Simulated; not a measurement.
# Nb3AlC2: the cost of one run

Computed with an electronic-structure code (DFT PBE, scalar-relativistic, plane waves, PAW, unless a step's input says otherwise).

1 further run of the same task is left out (it didn't finish).

## (1) The starting structure

It takes space group I-4m2 (No. 119, tetragonal). The conventional cell has a = 5.255 Å, b = 5.255 Å, c = 6.808 Å, α = 90.00°, β = 90.00°, γ = 90.00°. Around Al (site symmetry -4m2) lie 4 Nb at 2.65 Å. Nb (site symmetry 2mm) has 1 C at 1.35 Å as nearest neighbours. Around Nb (site symmetry -4m2) lie 2 Nb at 2.06 Å. Around C (site symmetry -4m2) lie 4 Nb at 2.65 Å. C (site symmetry -4m2) has 2 Nb at 1.35 Å as nearest neighbours.

As a file:

```xyz
6
Lattice="-2.6276 2.6276 3.4041 2.6276 -2.6276 3.4041 2.6276 2.6276 -3.4041" Properties=species:S:1:pos:R:3 pbc="T T T"
Al    0.0000    0.0000    3.4041
Nb    0.0000    2.6276    3.0476
Nb    0.0000    2.6276    0.3565
Nb    2.6276    0.0000    1.7020
C     0.0000    0.0000    0.0000
C     0.0000    2.6276    1.7020
```

A structure generator made this guess: random cell by space group and Wyckoff sites (I-4m2, No. 119). Its size is a rough estimate.

## (2) Probe: one point on a coarse mesh

input.yaml reads:

```yaml
crystal:
  lattice:
    - [-2.62761343, 2.62761343, 3.40407511]
    - [2.62761343, -2.62761343, 3.40407511]
    - [2.62761343, 2.62761343, -3.40407511]
  atoms:
    - { symbol: Al, position: [0.5, 0.5, 0.0] }
    - { symbol: Nb, position: [0.94763677, 0.44763677, 0.5] }
    - { symbol: Nb, position: [0.55236323, 0.05236323, 0.5] }
    - { symbol: Nb, position: [0.25, 0.75, 0.5] }
    - { symbol: C, position: [0.0, 0.0, 0.0] }
    - { symbol: C, position: [0.75, 0.25, 0.5] }
basis:
  ecutwfc: 420
kpoints:
  mp_grid: { grid: [6, 6, 6] }
hamiltonian:
  xc: pbe
scf:
  occupations: { method: gaussian, width: 0.1 }
  lower_state_search: "off"
output:
  forces: true
  stress: true
  eigenvalues: true
```

Command:

```sh
$ dft run input.yaml --threads 1 --pin off --max-ram 2560MiB --backend cpu --events-out ev --progress --plain --runs-dir out
```

What time and memory should one allow on 1 thread of Intel Xeon at 2.70GHz, shared host?

About 8.6 s, with a peak of 0.38 GiB.
